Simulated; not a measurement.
# Sn2CO2: the cost of one run

Program: an electronic-structure code. Level of theory: DFT PBE+D3(BJ), scalar-relativistic, plane waves, PAW. These are calculated values, not measurements.

1 further run of the same task is left out (it didn't finish). Runs told in other sessions of the task aren't counted.

### 1 The system as given

Symmetry: Cm, No. 8, monoclinic system. The conventional cell has a = 6.679 Å, b = 6.679 Å, c = 17.727 Å, α = 90.00°, β = 90.00°, γ = 90.00°. Sn (site symmetry 1) has 1 C at 1.92 Å and 4 O at 2.39 Å in its first shell of neighbours. O (site symmetry m) has 1 C at 1.77 Å in its first shell of neighbours. O (site symmetry m) is surrounded by 1 C at 2.12 Å and 4 Sn at 2.39 Å. Around C (site symmetry m) lie 1 O at 1.77 Å and 2 Sn at 1.92 Å.

Coordinates:

```xyz
5
Lattice="4.7230 0.0000 0.0000 0.0000 4.7230 0.0000 0.0000 0.0000 17.7275" Properties=species:S:1:pos:R:3 pbc="T T T"
Sn    0.0000    0.0000    4.3637
Sn    2.3615    2.3615    4.3637
O     0.0000    2.3615    4.7275
O     2.3615    0.0000    4.0000
C     1.1807    3.5422    5.3075
```

This is the geometry of the first run shown, built on a cell relaxed beforehand with the same method.

### 2 What is varied

Atoms count from 1 in the order of the input.

C is moved along a line over the surface and along the normal, above a rigid substrate.

First coordinate, position of C5 along the diagonal of the surface cell, from above O3: 8 values from 0.00 to 5.84 Å, periodic. Second coordinate, height of C5 above the plane of O3: 8 values from 0.25 to 3.17 Å.

Nothing else is relaxed. Points are written as (first, second).

### 3 The run at (1.67 Å, 0.58 Å)

A dipole layer in the vacuum cancels the field that periodic copies would set up if the slab's two faces differ.

File input.yaml:

```yaml
crystal:
  lattice:
    - [4.7229721006, 0.0, 0.0]
    - [0.0, 4.7229721006, 0.0]
    - [0.0, 0.0, 17.7274999981]
  atoms:
    - { symbol: Sn, position: [0.0, 0.0, 0.2461571005] }
    - { symbol: Sn, position: [0.5, 0.5, 0.2461571005] }
    - { symbol: O, position: [0.0, 0.5, 0.2666760682] }
    - { symbol: O, position: [0.5, 0.0, 0.2256381329] }
    - { symbol: C, position: [0.25, 0.75, 0.2993935974], spin: 2.0 }
basis:
  ecutwfc: 420
kpoints:
  mp_grid: { grid: [6, 6, 1] }
hamiltonian:
  xc: pbe
  pseudopotentials: { kind: paw, paw: { folder: soft_1 } }
  dispersion: d3bj
scf:
  occupations: { method: gaussian, width: 0.05 }
output:
  forces: true
  eigenvalues: true
  populations: true
magnetization:
  spin_polarized: true
efield:
  axis: 3
  dipole_correction: true
  ramp_width: 0.04
```

The run is started by

```sh
$ dft run input.yaml --threads 1 --pin off --max-ram 3072MiB --backend cpu --events-out ev --progress --plain --runs-dir out
```

**Question.** How long does this run take on 1 thread of Arm Neoverse V1, shared host, and how much memory does it need?

About 55 s, with a peak of 0.59 GiB.
